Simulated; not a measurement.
I need a single point from an input written key by key of CH6FNO2Si, SMILES NC(O)(F)[SiH2]O. Use the program's Python interface. Settings: MP2, def2-SVP basis, multiplicity 1.

```xyz
12

N    -1.2120   -0.3248    1.3000
C    -0.5986    0.1667    0.0901
O    -1.4862   -0.1233   -1.0017
F    -0.4912    1.5376    0.1359
Si    1.2172   -0.4451   -0.0350
O     2.0730    0.2467   -1.2890
H    -1.5418   -1.2303    1.1045
H    -2.0814    0.2794    1.3306
H    -1.3490    0.6664   -1.5258
H     1.2679   -1.9164   -0.1446
H     1.9654   -0.0899    1.2341
H     2.3137    1.1779   -1.1652
```

The script, `run_deck.py`:
```python
"""CH6FNO2Si through the session interface."""

import dft as az

DECK = """
crystal:
  periodic: [false, false, false]
  atoms:
    - { symbol: "N", position_ang: [-1.212, -0.3248, 1.3] }
    - { symbol: C, position_ang: [-0.5986, 0.1667, 0.0901] }
    - { symbol: O, position_ang: [-1.4862, -0.1233, -1.0017] }
    - { symbol: F, position_ang: [-0.4912, 1.5376, 0.1359] }
    - { symbol: Si, position_ang: [1.2172, -0.4451, -0.035] }
    - { symbol: O, position_ang: [2.073, 0.2467, -1.289] }
    - { symbol: H, position_ang: [-1.5418, -1.2303, 1.1045] }
    - { symbol: H, position_ang: [-2.0814, 0.2794, 1.3306] }
    - { symbol: H, position_ang: [-1.349, 0.6664, -1.5258] }
    - { symbol: H, position_ang: [1.2679, -1.9164, -0.1446] }
    - { symbol: H, position_ang: [1.9654, -0.0899, 1.2341] }
    - { symbol: H, position_ang: [2.3137, 1.1779, -1.1652] }
basis:
  gaussian: { orbitals: def2-SVP }
correlation:
  method: mp2
"""

session = az.Session.from_yaml(DECK)
summary = session.plan(threads=1).execute().report

print(f"E = {summary['free_energy_ev']:.6f} eV = {summary['free_energy_ev'] / 27.211386246:.7f} Ha")
print("converged:", summary["converged"], " doubts:", summary["published_state_doubts"] or "none")
symbols = ["N", "C", "O", "F", "Si", "O", "H", "H", "H", "H", "H", "H"]
parts = summary["correlation"]
for name in ("random_phase", "coupled_cluster", "perturbative"):
    if name in parts:
        print(f"{name:16s} {parts[name]['energy']['hartree']:12.7f} Ha")
if "second_order" in parts:
    pair = parts["second_order"]
    print(f"MP2 same spin {pair['same_spin']['hartree']:.7f} Ha, opposite spin {pair['opposite_spin']['hartree']:.7f} Ha")
field = summary["mean_field"]
print("<S^2> =", round(abs(field["state"]["spin_squared"]), 4), " all-electron relativity setting:", field["relativity"])
print("passes:", field["passes"])
if "symmetry" in field:
    print("occupied orbitals by irrep:", field["symmetry"]["occupied"])
```

Output of `python run_deck.py`:
```text
E = -17266.372571 eV = -634.5274884 Ha
converged: True  doubts: none
MP2 same spin -0.2459175 Ha, opposite spin -0.7153889 Ha
<S^2> = 0.0  all-electron relativity setting: none
passes: {'evaluations': 13, 'products': 37}
occupied orbitals by irrep: [{'A': 29}, {'A': 29}]
```

What to keep in mind:
- Total energies depend on the basis set; only differences at equal settings carry meaning.
- The geometry is a force-field or estimated start, not a minimum of this method, and the basis set is short of its limit.
- The whole script took 2.7 s on 1 thread of Arm Neoverse V1 (shared host), peak memory 0.26 GiB.

(Lines on the test bed's own set-up are left out of the output.)
